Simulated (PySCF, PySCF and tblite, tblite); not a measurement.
# 1,1-dimethylcyclohexane (C8H16): conformers and averaged spectra

Aim: find the conformers of 1,1-dimethylcyclohexane (C8H16) (`CC1(C)CCCCC1`), weigh them, and average their properties.

Computed with tblite 0.8.0 (tight binding) and PySCF 2.14.0 (DFT, with response routines of our own); each step states its level. Atoms count from 0 throughout.

### 1 The molecule as given

24 atoms, charge 0, multiplicity 1; geometry from: MMFF94s geometry.

Bonds of the start (Å): C0–C1 1.53, C0–H10 1.10, C0–H8 1.10, C0–H9 1.09, C1–C2 1.54, C1–C3 1.55, C1–C7 1.54, C2–H11 1.08, C2–H12 1.11, C2–H13 1.09, C3–C4 1.53, C3–H14 1.11, C3–H15 1.09, C4–C5 1.53, C4–H16 1.09, C4–H17 1.09, C5–C6 1.53, C5–H18 1.10, C5–H19 1.09, C6–C7 1.52, C6–H20 1.09, C6–H21 1.10, C7–H22 1.09, C7–H23 1.09.

### 2 GFN2-xTB relaxation, conformer 1

Job settings and geometry (Å):

```
{"job": {"xc": "GFN2-xTB", "basis": "xTB", "kind": "relax"}, "charge": 0, "multiplicity": 1}
C     -2.166900    -0.395800    -0.735300
C     -0.857800     0.001100    -0.057300
C     -1.188200     0.796000     1.225100
C     -0.079500    -1.283000     0.309100
C      1.344000    -1.026900     0.814000
C      2.128700    -0.180300    -0.189900
C      1.409600     1.120000    -0.535000
C     -0.008600     0.859700    -1.018000
H     -2.793800    -1.009300    -0.072500
H     -1.998600    -0.970500    -1.644200
H     -2.757100     0.493700    -1.013100
H     -0.310600     1.113500     1.773600
H     -1.770700     1.704200     0.981700
H     -1.806000     0.202900     1.905200
H     -0.626300    -1.848400     1.085600
H     -0.023900    -1.941400    -0.552200
H      1.861200    -1.977200     0.964000
H      1.320200    -0.529600     1.781000
H      3.122200     0.052000     0.231700
H      2.303600    -0.756100    -1.098900
H      1.965000     1.658100    -1.303300
H      1.388900     1.776200     0.347400
H      0.053100     0.353700    -1.981000
H     -0.520200     1.807200    -1.210000
```

Command:

```sh
$ OMP_NUM_THREADS=1 python ens_run.py task.json out
```

One launch serves the whole session.

The log of the run:

```text
step      E/eV     max force
  0    -688.91189    0.643
  1    -688.93828    0.190
  2    -688.94311    0.160
  3    -688.95102    0.177
  4    -688.95549    0.209
  5    -688.95954    0.120
  6    -688.96090    0.057
  7    -688.96158    0.053
  8    -688.96211    0.061
  9    -688.96274    0.052
 10    -688.96344    0.058
 11    -688.96428    0.062
 12    -688.96517    0.077
 13    -688.96592    0.060
 14    -688.96646    0.045
 15    -688.96690    0.046
 16    -688.96731    0.051
 17    -688.96765    0.049
 18    -688.96787    0.031
 19    -688.96787    0.031
 20    -688.96795    0.022
 21    -688.96809    0.020
 22    -688.96813    0.022
 23    -688.96822    0.011
 24    -688.96825    0.013
 25    -688.96829    0.013
 26    -688.96831    0.012
 27    -688.96834    0.009
 28    -688.96836    0.008
 29    -688.96837    0.006
 30    -688.96838    0.008
 31    -688.96839    0.007
 32    -688.96840    0.007
 33    -688.96842    0.007
 34    -688.96843    0.006
 35    -688.96844    0.007
 36    -688.96845    0.007
 37    -688.96846    0.008
 38    -688.96847    0.008
 39    -688.96847    0.006
 40    -688.96848    0.006
 41    -688.96848    0.005
 42    -688.96849    0.005
 43    -688.96849    0.005
 44    -688.96850    0.004
 45    -688.96850    0.005
 46    -688.96851    0.005
 47    -688.96851    0.004
 48    -688.96852    0.004
```

Hardware: 1 thread of Arm Neoverse V1, shared host.

Gain 0.057 eV; displacement 0.04 Å root mean square.

### 3 DFT optimisation, start 1: PBE0-D3(BJ)/def2-SVP

Job settings and geometry (Å):

```
{"job": {"kind": "geom", "xc": "PBE0", "basis": "def2-SVP", "d3": "d3bj", "grid": 1, "maxiter": 40}, "charge": 0, "multiplicity": 1}
C     -2.160921    -0.390715    -0.728827
C     -0.847841    -0.000292    -0.041479
C     -1.191166     0.796651     1.219158
C     -0.072909    -1.279282     0.309888
C      1.339898    -1.003512     0.817321
C      2.126594    -0.188825    -0.203487
C      1.402225     1.118069    -0.506703
C     -0.010470     0.843014    -1.014794
H     -2.772469    -0.998893    -0.065695
H     -1.969473    -0.961915    -1.634828
H     -2.728635     0.497056    -0.999399
H     -0.300050     1.105549     1.756543
H     -1.755701     1.689231     0.956943
H     -1.799418     0.193619     1.890318
H     -0.629207    -1.845589     1.060543
H     -0.004030    -1.899956    -0.587349
H      1.847430    -1.952641     1.005660
H      1.298908    -0.461167     1.763397
H      3.130017     0.018137     0.175403
H      2.228936    -0.767348    -1.124962
H      1.954274     1.681593    -1.262678
H      1.363676     1.731347     0.395222
H      0.060742     0.306875    -1.964837
H     -0.522144     1.788758    -1.207802
```

The log of the run:

```text
step      E/eV     max force
  0     -8542.12531   0.6882
  1     -8542.18013   0.1556
  2     -8542.18124   0.0095
```

Wall time 59 s (1 thread of Arm Neoverse V1, shared host); peak memory 0.87 GiB.

Gain 0.056 eV; displacement 0.02 Å root mean square.

### 4 Shieldings, conformer 1: PBE0/pcSseg-1 in chloroform

Job settings and geometry (Å):

```
{"job": {"xc": "PBE0", "basis": "pcSseg-1", "solvent": "chloroform", "kind": "nmr", "pop": true}, "charge": 0, "multiplicity": 1}
C     -2.167513    -0.389287    -0.727079
C     -0.857023    -0.001975    -0.044243
C     -1.184619     0.796555     1.220501
C     -0.074045    -1.279721     0.309620
C      1.341281    -1.015363     0.812380
C      2.134422    -0.176753    -0.183525
C      1.404097     1.118365    -0.520568
C     -0.012073     0.843060    -1.015211
H     -2.794408    -1.005820    -0.062547
H     -1.980796    -0.967825    -1.646190
H     -2.749659     0.504567    -1.004348
H     -0.285141     1.110956     1.769576
H     -1.753098     1.706599     0.969661
H     -1.799850     0.196809     1.910406
H     -0.644706    -1.864771     1.051411
H     -0.013914    -1.908527    -0.597673
H      1.853908    -1.972683     1.001786
H      1.305207    -0.493705     1.784664
H      3.142858     0.037170     0.206545
H      2.277405    -0.760673    -1.111128
H      1.961437     1.685387    -1.284121
H      1.372358     1.765333     0.373418
H      0.049634     0.302077    -1.977332
H     -0.537494     1.789986    -1.228448
```

The log of the run:

```text
coarse grid: 18608 points
cycle   1  E = -313.9592724687  dE =  6.825e-01  |g| = 4.734e-01  |ddm| = 4.114e+00
cycle   2  E = -313.9379676005  dE =  2.130e-02  |g| = 5.665e-01  |ddm| = 9.830e-01
cycle   3  E = -314.0226152828  dE = -8.465e-02  |g| = 5.085e-02  |ddm| = 5.722e-01
cycle   4  E = -314.0230658150  dE = -4.505e-04  |g| = 2.308e-02  |ddm| = 6.780e-02
cycle   5  E = -314.0231847940  dE = -1.190e-04  |g| = 4.532e-03  |ddm| = 2.154e-02
cycle   6  E = -314.0231895151  dE = -4.721e-06  |g| = 4.071e-04  |ddm| = 4.136e-03
final grid: 175616 points
cycle   7  E = -314.0770419060  dE = -1.110e-04  |g| = 1.090e-02  |ddm| = 6.405e-02
cycle   8  E = -314.0770265592  dE =  1.535e-05  |g| = 1.343e-02  |ddm| = 2.320e-02
cycle   9  E = -314.0770734097  dE = -4.685e-05  |g| = 9.524e-04  |ddm| = 1.300e-02
cycle  10  E = -314.0770735877  dE = -1.780e-07  |g| = 3.360e-04  |ddm| = 1.271e-03
cycle  11  E = -314.0770736132  dE = -2.543e-08  |g| = 6.527e-05  |ddm| = 2.870e-04
cycle  12  E = -314.0770736141  dE = -9.713e-10  |g| = 8.817e-06  |ddm| = 7.304e-05
converged SCF energy = -314.0770736141

GIAO shielding tensors (ppm)
atom      isotropic    diamagn.    paramagn.     s11        s22        s33       span
  0 C      149.427     246.276     -96.849    127.361    134.440    186.481     59.120
  1 C      154.599     243.956     -89.357    151.826    152.956    159.014      7.188
  2 C      159.875     247.702     -87.828    136.679    156.982    185.963     49.284
  3 C      143.480     247.110    -103.629    132.731    138.226    159.485     26.754
  4 C      160.113     246.264     -86.150    154.376    158.779    167.185     12.809
  5 C      155.909     246.596     -90.687    152.094    156.355    159.279      7.184
  6 C      160.113     246.245     -86.132    154.387    158.752    167.199     12.812
  7 C      143.467     247.113    -103.646    132.700    138.178    159.524     26.823
  8 H       30.336      30.186       0.150     26.690     27.596     36.721     10.031
  9 H       30.516      30.440       0.076     26.599     28.196     36.753     10.154
 10 H       30.334      30.186       0.148     26.690     27.596     36.715     10.025
 11 H       29.571      31.379      -1.809     24.943     29.431     34.338      9.396
 12 H       30.746      31.073      -0.327     27.107     27.819     37.312     10.205
 13 H       30.747      31.074      -0.327     27.107     27.819     37.315     10.208
 14 H       30.057      32.122      -2.065     25.770     29.086     35.313      9.543
 15 H       30.257      32.388      -2.130     25.911     29.707     35.153      9.241
 16 H       29.865      29.232       0.633     24.558     27.545     37.491     12.933
 17 H       29.817      30.834      -1.016     26.015     28.572     34.866      8.851
 18 H       29.701      28.621       1.079     24.957     27.195     36.950     11.993
 19 H       30.223      30.015       0.207     26.443     27.780     36.445     10.002
 20 H       29.864      29.227       0.637     24.559     27.545     37.490     12.931
 21 H       29.818      30.826      -1.008     26.017     28.564     34.873      8.855
 22 H       30.256      32.388      -2.132     25.905     29.711     35.151      9.246
 23 H       30.057      32.122      -2.066     25.771     29.088     35.310      9.538
```

It took 53 s on 1 thread of Arm Neoverse V1, shared host; peak memory 1.2 GiB.

This run: HOMO -8.07 eV, LUMO 1.44 eV; dipole 0.11 D.

Orbitals, density, ELF and potential are computed afterwards from the orbital file.

Frontier orbitals at PBE0/pcSseg-1, with the share of their density that lies nearest to each atom:

| orbital | energy (eV) | lies on |
| --- | --- | --- |
| HOMO | -8.07 | C1 16 %; C3, C7 about 10 % each; 4 H atoms about 8 % each |
| LUMO | 1.44 | 4 H atoms about 7 % each |

ELF in a plane through or near 10 of the atoms.

Ten even steps from '0' (0.00) to '9' (1.00):
```
0000000000000000000000000000
0000000000000000000000000000
0000000000000000000000000000
0000000168500047510000000000
0000003899930399960000000000
0000003899951599960001000000
0000000289867469710699810000
0000000036359236303999940000
0000365458767468535999940000
0002999811620372386676200000
0002999812620373386676300000
0000365458867468535999940000
0000000036359155202999940000
0000000289867469700699810000
0000003999951599960011000000
0000003899930399970000000000
0000000168500047510000000000
0000000000000000000000000000
0000000000000000000000000000
0000000000000000000000000000
```
The map spans 11.5 Å across and 9.5 Å up, centred on the molecule. Atoms in the plane (x, y in Å): C1 (0.9, 0.0), C3 (0.0, -1.3), C5 (-2.1, 0.0), C7 (0.0, 1.3), H8 (2.8, -0.9), H10 (2.8, 0.9), H14 (0.6, -2.2), H16 (-1.9, -2.2), H20 (-1.9, 2.2), H23 (0.6, 2.2).

On the surface of density 0.002 e/bohr³ the electrostatic potential runs from -0.12 to 0.47 V.

### 5 Single-point energy, conformer 1: CAM-B3LYP/def2-SVPD in chloroform

The job, as its differences from that of step 4:

```diff
@@ -1,2 +1,2 @@
-{"job": {"xc": "PBE0", "basis": "pcSseg-1", "solvent": "chloroform", "kind": "nmr", "pop": true}, "charge": 0, "multiplicity": 1}
+{"job": {"xc": "CAM-B3LYP", "basis": "def2-SVPD", "solvent": "chloroform", "kind": "sp"}, "charge": 0, "multiplicity": 1}
 C     -2.167513    -0.389287    -0.727079
```

The log of the run:

```text
coarse grid: 18608 points
cycle   1  E = -313.9949644211  dE =  9.175e-01  |g| = 3.514e-01  |ddm| = 1.511e+01
cycle   2  E = -314.0095356743  dE = -1.457e-02  |g| = 2.922e-01  |ddm| = 2.603e+00
cycle   3  E = -314.0315332988  dE = -2.200e-02  |g| = 3.935e-02  |ddm| = 1.205e+00
cycle   4  E = -314.0318753838  dE = -3.421e-04  |g| = 1.875e-02  |ddm| = 2.507e-01
cycle   5  E = -314.0319568335  dE = -8.145e-05  |g| = 2.520e-03  |ddm| = 7.652e-02
cycle   6  E = -314.0319583864  dE = -1.553e-06  |g| = 2.880e-04  |ddm| = 1.001e-02
final grid: 175616 points
cycle   7  E = -314.1029698111  dE = -7.624e-05  |g| = 4.470e-03  |ddm| = 5.020e-01
cycle   8  E = -314.1029710327  dE = -1.222e-06  |g| = 4.109e-03  |ddm| = 7.814e-02
cycle   9  E = -314.1029753953  dE = -4.363e-06  |g| = 3.677e-04  |ddm| = 1.497e-02
cycle  10  E = -314.1029754250  dE = -2.963e-08  |g| = 1.918e-04  |ddm| = 3.503e-03
cycle  11  E = -314.1029754338  dE = -8.814e-09  |g| = 3.168e-05  |ddm| = 1.107e-03
cycle  12  E = -314.1029754341  dE = -2.633e-10  |g| = 3.920e-06  |ddm| = 1.616e-04
converged SCF energy = -314.1029754341
```

It took 39 s on 1 thread of Arm Neoverse V1, shared host; peak memory 1.5 GiB.

This run: HOMO -9.42 eV, LUMO 1.42 eV; dipole 0.14 D.

(Part 1 of 2 ends here.)
